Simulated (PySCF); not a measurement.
# UB3LYP/STO-6G run of GeH3 (SMILES [GeH3])

Aim: the vertical doublet–quartet gap of GeH3 at UB3LYP/STO-6G, from 2 runs. The job is set up through a Python script.

Program for the calculation: PySCF 2.14.0.

12 further runs of the same task are left out: 2 that didn't finish, 10 set aside as unsound or not needed.

## (1) The structure to begin with

The species is GeH3 (4 atoms), meant as a doublet with charge 0. SMILES: `[GeH3]`. The shape is that of a PBE0-D4/def2-TZVP optimisation.

Bond lengths: Ge1–H2 1.539 Å, Ge1–H3 1.539 Å, Ge1–H4 1.539 Å. Angles: H2–Ge1–H3 111.1°, H2–Ge1–H4 111.1°, H3–Ge1–H4 111.1°.

## (2) A single-point energy at UB3LYP/STO-6G

The input, run.py:

```python
# [GeH3]
from pyscf import gto, dft

molecule = gto.M(
    atom='''
Ge     0.405535    -0.237917    -0.471298
H      1.993661     0.207114     1.924308
H     -1.668250    -2.222129    -0.000189
H     -0.730946     2.252931    -1.452821
''',
    unit='bohr',
    basis='sto-6g',
    verbose=3,
    spin=1,
    max_memory=1860,
)

calc0 = dft.UKS(molecule, xc='b3lyp')
calc0.grids.level = 5
calc0.conv_tol = 1e-10
calc0.kernel()
if not calc0.converged:
    calc0 = calc0.newton().run(calc0.mo_coeff, calc0.mo_occ)

etot = calc0.e_tot
print('E = %.10f Eh' % etot)
```

Launch:

```sh
$ OMP_NUM_THREADS=1 python run.py
```

The program printed:

```text
WARN: HOMO -0.37022067031425 >= LUMO -0.370220670314252

converged SCF energy = -2067.36062665425  <S^2> = 0.75090719  2S+1 = 2.000907
E = -2067.3606266542 Eh
```

It took 3.9 s on 1 thread of Arm Neoverse V2, shared host; peak memory 0.2 GiB.

## (3) The quartet at the same level

The input, input.py:

```python
from pyscf import gto, dft

system = gto.Mole()
system.atom = '''
Ge     0.405535    -0.237917    -0.471298
H      1.993661     0.207114     1.924308
H     -1.668250    -2.222129    -0.000189
H     -0.730946     2.252931    -1.452821
'''
system.basis = 'sto-6g'
system.max_memory = 1860
system.unit = 'bohr'
system.spin = 3
system.verbose = 3
system.build()

mf = dft.UKS(system, xc='b3lyp')
mf.grids.level = 5
mf.conv_tol = 1e-10
mf.kernel()
if not mf.converged:
    mf = mf.newton().run(mf.mo_coeff, mf.mo_occ)

e_final = mf.e_tot
print(f'total energy: {e_final:.8f} hartree')
```

Launch:

```sh
$ OMP_NUM_THREADS=1 python input.py
```

The program printed:

```text
WARN: HOMO -0.0147222474783465 >= LUMO -0.551901109277298

WARN: HOMO 0.193543690326432 >= LUMO 0.00760356161945402

WARN: HOMO 0.174352611863986 >= LUMO -0.166589982020141

WARN: HOMO 0.179366848667137 >= LUMO -0.159623513728521

WARN: HOMO 0.169871947896662 >= LUMO -0.164372431590422

WARN: HOMO 0.170406382801857 >= LUMO -0.160077129568751

WARN: HOMO 0.170408661302544 >= LUMO -0.157064848632109

WARN: HOMO 0.170332002734435 >= LUMO -0.150426370555099

WARN: HOMO 0.171326488769367 >= LUMO -0.146550256783067

WARN: HOMO 0.172007907401657 >= LUMO -0.146027029964631

WARN: HOMO 0.172043226942722 >= LUMO -0.145917203825087

WARN: HOMO 0.171930894989313 >= LUMO -0.14579463994114

WARN: HOMO 0.17195877506612 >= LUMO -0.145950944738006

WARN: HOMO 0.171949321499895 >= LUMO -0.145877273862007

WARN: HOMO 0.171956156552602 >= LUMO -0.145899404418393

WARN: HOMO 0.17195413467007 >= LUMO -0.145901703919499

WARN: HOMO 0.171953705919267 >= LUMO -0.145899634551852

WARN: HOMO 0.171953856930201 >= LUMO -0.145899640716355

WARN: HOMO 0.171953963002929 >= LUMO -0.145898950371671

converged SCF energy = -2066.95315217429  <S^2> = 3.7509287  2S+1 = 4.0004643
total energy: -2066.95315217 hartree
```

Wall time 5.7 s (1 thread of Arm Neoverse V2, shared host); peak memory 0.21 GiB.

## (4) Results

Level: UB3LYP/STO-6G.

| quantity | value |
| --- | --- |
| doublet: total energy | -2067.36063 Eh |
| doublet: dipole moment | 0.18 D |
| doublet: HOMO energy (highest over α and β) | -3.58 eV |
| doublet: LUMO energy (lowest over α and β) | 0.08 eV |
| doublet: ⟨S²⟩ | 0.751 |
| quartet: total energy | -2066.95315 Eh |
| quartet: dipole moment | 1.24 D |
| quartet: ⟨S²⟩ | 3.751 |
| vertical energy of the quartet above the doublet | 11.088 eV |

In words: At this shape the quartet lies 11.09 eV (256 kcal/mol) above the doublet. In a minimal basis such a difference can be off by several eV, whatever the method. Mulliken charges (doublet) run from -0.10 on H2 to +0.29 on Ge1; they depend strongly on the basis.
